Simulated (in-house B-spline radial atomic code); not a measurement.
**Mc⁸⁸⁺: excited configurations in jj coupling**

How much energy does it take to promote electrons of Mc⁸⁸⁺ to other shells? Each configuration is solved by itself and compared with the reference.

Method: Dirac-Hartree-Fock, average of configuration, Fermi nucleus, basis-set limit. Code: in-house B-spline radial atomic code version 1.

### 1 What is computed

- element: moscovium (Z = 115)
- charge: +88
- electrons: 27
- configuration: 1s2 2s2 2p6 3s2 3p6 3d-4 3d+5
- Hamiltonian: Dirac-Coulomb
- nucleus: Fermi, rms radius 6.104 fm

In configurations, a minus sign after the shell means j = l − 1/2 and a plus sign j = l + 1/2; the count of electrons follows.

The configuration is taken from the isoelectronic series, and need not be the lowest at this charge.

The run's settings:

```ini
Z = 115
electrons = 27.0
configuration = 1s2 2s2 2p6 3s2 3p6 3d-4 3d+5
hamiltonian = dirac
method = hf
spin_polarised = False
nucleus = fermi
rms_radius = 6.103572572549927
mass_number = 290
atomic_mass = 290.196235
speed_of_light = 137.035999084
```

The reference is known from an earlier run: -42062.750408 hartree in all. Up to eight levels, counted from the top:

| orbital | occupation | energy (eV) | <r> (bohr) |
| --- | --- | --- | --- |
| 2s1/2 | 2 | -50002.4 | 0.03805 |
| 2p1/2 | 2 | -49002.3 | 0.02924 |
| 2p3/2 | 4 | -36249.4 | 0.04303 |
| 3s1/2 | 2 | -18337.7 | 0.09966 |
| 3p1/2 | 2 | -17874.5 | 0.09166 |
| 3p3/2 | 4 | -14587.9 | 0.1142 |
| 3d3/2 | 4 | -13905.0 | 0.09696 |
| 3d5/2 | 5 | -13350.2 | 0.1030 |

### 2 Configuration 1s2 2s2 2p6 3s2 3p6 3d-4 3d+4 4f+1

Settings: those of step 1 with these lines changed.

```diff
@@ -2,3 +2,3 @@
 electrons = 27.0
-configuration = 1s2 2s2 2p6 3s2 3p6 3d-4 3d+5
+configuration = 1s2 2s2 2p6 3s2 3p6 3d-4 3d+4 4f+1
 hamiltonian = dirac
```

Results of the run (chosen fields of its result record, rounded):

```text
status: converged
iterations: 7
energy [hartree]: {"total": -41826.7985433, "kinetic": 64918.0763908, "nuclear": -111053.967201, "coulomb": 4724.82935653, "exact_exchange": -415.737090156}
breit [hartree]: {"gaunt": 86.8623, "retardation": -8.031018, "frequency_dependence": -2.704436}
qed [hartree]: {"uehling": -37.40253, "wichmann_kroll": 2.393793}
recoil [hartree]: 0.0409256
orbitals [hartree, bohr; first row names the columns]:
  - ["name", "occ", "eps", "<r>"]
  - ["1s1/2", 2.0, -7882.4836, 0.0093144]
  - ["2s1/2", 2.0, -1842.2232, 0.038038]
  - ["2p1/2", 2.0, -1805.6825, 0.029232]
  - ["2p3/2", 4.0, -1336.553, 0.042999]
  - ["3s1/2", 2.0, -676.57077, 0.099468]
  - ["3p1/2", 2.0, -659.93739, 0.091445]
  - ["3p3/2", 4.0, -538.26768, 0.11392]
  - ["3d3/2", 4.0, -514.01301, 0.096613]
  - ["3d5/2", 4.0, -493.50944, 0.1027]
  - ["4f7/2", 1.0, -254.53884, 0.19265]
sum_r [bohr^k]: {"-1": 966.8478, "1": 2.15258, "2": 0.2522963}
energy_minus_base [hartree]: 235.951864
```

It took 0.42 s on 1 thread, shared host.

energy_minus_base is the energy less that of the reference run.

Radial density 4πr²n(r) and radial functions P(r) = rR(r):

| r (bohr) | 4πr²n | 3d5/2 | 4f7/2 |
| --- | --- | --- | --- |
| 0.000846 | 74.20 | 0.0001 | 0.0000 |
| 0.00120 | 102.3 | 0.0003 | 0.0000 |
| 0.00171 | 135.8 | 0.0008 | 0.0000 |
| 0.00243 | 170.6 | 0.0020 | 0.0000 |
| 0.00345 | 199.7 | 0.0054 | 0.0000 |
| 0.00491 | 213.4 | 0.0141 | 0.0001 |
| 0.00698 | 204.8 | 0.0360 | 0.0005 |
| 0.00992 | 182.0 | 0.0889 | 0.0018 |
| 0.0141 | 172.2 | 0.2105 | 0.0064 |
| 0.0200 | 196.5 | 0.4662 | 0.0216 |
| 0.0285 | 222.5 | 0.9565 | 0.0692 |
| 0.0405 | 193.7 | 1.7295 | 0.2011 |
| 0.0575 | 157.9 | 2.6445 | 0.5174 |
| 0.0818 | 178.5 | 3.2141 | 1.1345 |
| 0.116 | 144.5 | 2.8354 | 1.9710 |
| 0.165 | 48.55 | 1.5939 | 2.5054 |
| 0.235 | 7.310 | 0.4700 | 2.0190 |
| 0.334 | 0.7625 | 0.0562 | 0.8483 |
| 0.474 | 0.02025 | 0.0019 | 0.1417 |
| 0.674 | 3.879e-05 | 0.0000 | 0.0062 |

Clear maxima of the radial density (full grid of the record): 0.0049, 0.029, 0.082 bohr.

### 3 Run with 1s2 2s2 2p6 3s2 3p-1 3p+4 3d-3 3d+6 6s1

Settings: those of step 2 with these lines changed.

```diff
@@ -2,3 +2,3 @@
 electrons = 27.0
-configuration = 1s2 2s2 2p6 3s2 3p6 3d-4 3d+4 4f+1
+configuration = 1s2 2s2 2p6 3s2 3p-1 3p+4 3d-3 3d+6 6s1
 hamiltonian = dirac
```

Result record:

```text
status: converged
iterations: 7
energy [hartree]: {"total": -41521.3566614, "kinetic": 64116.831755, "nuclear": -109833.123121, "coulomb": 4602.3771596, "exact_exchange": -407.442455216}
breit [hartree]: {"gaunt": 84.94873, "retardation": -7.925698, "frequency_dependence": -2.810333}
qed [hartree]: {"uehling": -37.22528, "wichmann_kroll": 2.378732}
recoil [hartree]: 0.04211444
orbitals [hartree, bohr; first row names the columns]:
  - ["name", "occ", "eps", "<r>"]
  - ["1s1/2", 2.0, -7891.1882, 0.0093122]
  - ["2s1/2", 2.0, -1847.6492, 0.038012]
  - ["2p1/2", 2.0, -1810.5851, 0.02923]
  - ["2p3/2", 4.0, -1342.0345, 0.04298]
  - ["3s1/2", 2.0, -679.83702, 0.099368]
  - ["3p1/2", 1.0, -663.50068, 0.091296]
  - ["3p3/2", 4.0, -542.11503, 0.11369]
  - ["3d3/2", 3.0, -516.86434, 0.096475]
  - ["3d5/2", 6.0, -497.04085, 0.10247]
  - ["6s1/2", 1.0, -134.96592, 0.49348]
sum_r [bohr^k]: {"-1": 956.2282, "1": 2.467546, "2": 0.4865014}
energy_minus_base [hartree]: 541.393746
```

It took 0.33 s on 1 thread, shared host.

### 4 Run with 1s2 2s2 2p6 3s2 3p6 3d-2 3d+6 4s1

Settings: those of step 3 with these lines changed.

```diff
@@ -2,3 +2,3 @@
 electrons = 27.0
-configuration = 1s2 2s2 2p6 3s2 3p-1 3p+4 3d-3 3d+6 6s1
+configuration = 1s2 2s2 2p6 3s2 3p6 3d-2 3d+6 4s1
 hamiltonian = dirac
```

Result record:

```text
status: converged
iterations: 7
energy [hartree]: {"total": -41869.0574393, "kinetic": 65057.1230707, "nuclear": -111220.40676, "coulomb": 4711.05115983, "exact_exchange": -416.824909938}
breit [hartree]: {"gaunt": 86.81688, "retardation": -8.076641, "frequency_dependence": -2.724645}
qed [hartree]: {"uehling": -37.65841, "wichmann_kroll": 2.408394}
recoil [hartree]: 0.04121482
orbitals [hartree, bohr; first row names the columns]:
  - ["name", "occ", "eps", "<r>"]
  - ["1s1/2", 2.0, -7882.752, 0.0093147]
  - ["2s1/2", 2.0, -1843.1094, 0.038034]
  - ["2p1/2", 2.0, -1805.8564, 0.029218]
  - ["2p3/2", 4.0, -1337.7948, 0.043012]
  - ["3s1/2", 2.0, -677.27367, 0.099421]
  - ["3p1/2", 2.0, -659.18593, 0.091451]
  - ["3p3/2", 4.0, -539.20235, 0.11384]
  - ["3d3/2", 2.0, -514.37208, 0.09658]
  - ["3d5/2", 6.0, -494.06276, 0.1026]
  - ["4s1/2", 1.0, -337.36736, 0.1971]
sum_r [bohr^k]: {"-1": 968.3041, "1": 2.168186, "2": 0.2572419}
energy_minus_base [hartree]: 193.692968
```

Wall time 0.3 s (1 thread, shared host).

### 5 1s2 2s2 2p6 3s2 3p6 3d-2 3d+6 4p+1

Settings: those of step 4 with these lines changed.

```diff
@@ -2,3 +2,3 @@
 electrons = 27.0
-configuration = 1s2 2s2 2p6 3s2 3p6 3d-2 3d+6 4s1
+configuration = 1s2 2s2 2p6 3s2 3p6 3d-2 3d+6 4p+1
 hamiltonian = dirac
```

Result record:

```text
status: converged
iterations: 7
energy [hartree]: {"total": -41817.6018857, "kinetic": 64847.4051976, "nuclear": -110946.06499, "coulomb": 4697.16592323, "exact_exchange": -416.108016629}
breit [hartree]: {"gaunt": 86.70179, "retardation": -8.086882, "frequency_dependence": -2.793841}
qed [hartree]: {"uehling": -37.40577, "wichmann_kroll": 2.394152}
recoil [hartree]: 0.04107066
orbitals [hartree, bohr; first row names the columns]:
  - ["name", "occ", "eps", "<r>"]
  - ["1s1/2", 2.0, -7883.5626, 0.0093146]
  - ["2s1/2", 2.0, -1843.553, 0.038037]
  - ["2p1/2", 2.0, -1806.4178, 0.029217]
  - ["2p3/2", 4.0, -1338.3736, 0.043008]
  - ["3s1/2", 2.0, -677.60176, 0.099416]
  - ["3p1/2", 2.0, -659.63591, 0.091441]
  - ["3p3/2", 4.0, -539.69047, 0.11379]
  - ["3d3/2", 2.0, -514.82658, 0.096557]
  - ["3d5/2", 6.0, -494.53109, 0.10257]
  - ["4p3/2", 1.0, -285.90585, 0.22221]
sum_r [bohr^k]: {"-1": 965.9096, "1": 2.192792, "2": 0.2692397}
energy_minus_base [hartree]: 245.148522
```

It took 0.31 s on 1 thread, shared host.

### 6 1s2 2s2 2p6 3s2 3p6 3d-2 3d+6 7f+1

Settings: those of step 5 with these lines changed.

```diff
@@ -2,3 +2,3 @@
 electrons = 27.0
-configuration = 1s2 2s2 2p6 3s2 3p6 3d-2 3d+6 4p+1
+configuration = 1s2 2s2 2p6 3s2 3p6 3d-2 3d+6 7f+1
 hamiltonian = dirac
```

Result record:

```text
status: converged
iterations: 7
energy [hartree]: {"total": -41614.3822112, "kinetic": 64620.6527834, "nuclear": -110426.056911, "coulomb": 4605.42919649, "exact_exchange": -414.407280232}
breit [hartree]: {"gaunt": 86.25189, "retardation": -8.002117, "frequency_dependence": -2.734802}
qed [hartree]: {"uehling": -37.4094, "wichmann_kroll": 2.394202}
recoil [hartree]: 0.04089916
orbitals [hartree, bohr; first row names the columns]:
  - ["name", "occ", "eps", "<r>"]
  - ["1s1/2", 2.0, -7887.9929, 0.0093144]
  - ["2s1/2", 2.0, -1847.4292, 0.03803]
  - ["2p1/2", 2.0, -1810.4924, 0.02921]
  - ["2p3/2", 4.0, -1342.1293, 0.042999]
  - ["3s1/2", 2.0, -680.75418, 0.099371]
  - ["3p1/2", 2.0, -662.91005, 0.091382]
  - ["3p3/2", 4.0, -542.69257, 0.1137]
  - ["3d3/2", 2.0, -518.04675, 0.096464]
  - ["3d5/2", 6.0, -497.69066, 0.10247]
  - ["7f7/2", 1.0, -82.67794, 0.73823]
sum_r [bohr^k]: {"-1": 961.388, "1": 2.707398, "2": 0.8294017}
energy_minus_base [hartree]: 448.368196
```

Wall time 0.38 s (1 thread, shared host).

### 7 Run with 1s2 2s2 2p6 3s2 3p6 3d-3 3d+6

Settings: those of step 6 with these lines changed.

```diff
@@ -2,3 +2,3 @@
 electrons = 27.0
-configuration = 1s2 2s2 2p6 3s2 3p6 3d-2 3d+6 7f+1
+configuration = 1s2 2s2 2p6 3s2 3p6 3d-3 3d+6
 hamiltonian = dirac
```

Result record:

```text
status: converged
iterations: 7
energy [hartree]: {"total": -42042.6872933, "kinetic": 65087.2929645, "nuclear": -111518.77911, "coulomb": 4815.55735625, "exact_exchange": -426.758503916}
breit [hartree]: {"gaunt": 87.22338, "retardation": -8.11901, "frequency_dependence": -2.731734}
qed [hartree]: {"uehling": -37.39303, "wichmann_kroll": 2.393178}
recoil [hartree]: 0.04090841
orbitals [hartree, bohr; first row names the columns]:
  - ["name", "occ", "eps", "<r>"]
  - ["1s1/2", 2.0, -7878.3622, 0.0093143]
  - ["2s1/2", 2.0, -1838.2153, 0.038047]
  - ["2p1/2", 2.0, -1801.2721, 0.029228]
  - ["2p3/2", 4.0, -1332.9883, 0.043032]
  - ["3s1/2", 2.0, -674.13738, 0.099633]
  - ["3p1/2", 2.0, -656.48229, 0.091645]
  - ["3p3/2", 4.0, -536.53354, 0.11414]
  - ["3d3/2", 3.0, -511.14239, 0.096921]
  - ["3d5/2", 6.0, -490.90589, 0.10298]
sum_r [bohr^k]: {"-1": 970.8894, "1": 2.073048, "2": 0.2253454}
energy_minus_base [hartree]: 20.0631143
```

Wall time 0.27 s (1 thread, shared host).

### 8 The excitation energies

| net move | configuration | energy above the reference (eV) | largest <r> (bohr) |
| --- | --- | --- | --- |
| 3d3/2 → 3d5/2 | 1s2 2s2 2p6 3s2 3p6 3d-3 3d+6 | 545.95 | 0.114 |
| 2×3d3/2 → 3d5/2, 4s | 1s2 2s2 2p6 3s2 3p6 3d-2 3d+6 4s1 | 5270.65 | 0.197 |
| 3d5/2 → 4f7/2 | 1s2 2s2 2p6 3s2 3p6 3d-4 3d+4 4f+1 | 6420.58 | 0.193 |
| 2×3d3/2 → 3d5/2, 4p3/2 | 1s2 2s2 2p6 3s2 3p6 3d-2 3d+6 4p+1 | 6670.83 | 0.222 |
| 2×3d3/2 → 3d5/2, 7f7/2 | 1s2 2s2 2p6 3s2 3p6 3d-2 3d+6 7f+1 | 12200.7 | 0.738 |
| 3d3/2, 3p1/2 → 3d5/2, 6s | 1s2 2s2 2p6 3s2 3p-1 3p+4 3d-3 3d+6 6s1 | 14732.1 | 0.493 |

What this shows: The lowest of them is 3d3/2 → 3d5/2 at 545.95 eV and the highest 3d3/2, 3p1/2 → 3d5/2, 6s at 14732.1 eV. 1 of them lies more than 2 % above the ionisation threshold that Koopmans' theorem gives (13350.2 eV), where such states can decay by emitting an electron. These are averages over configurations, without correlation, not spectroscopic levels.
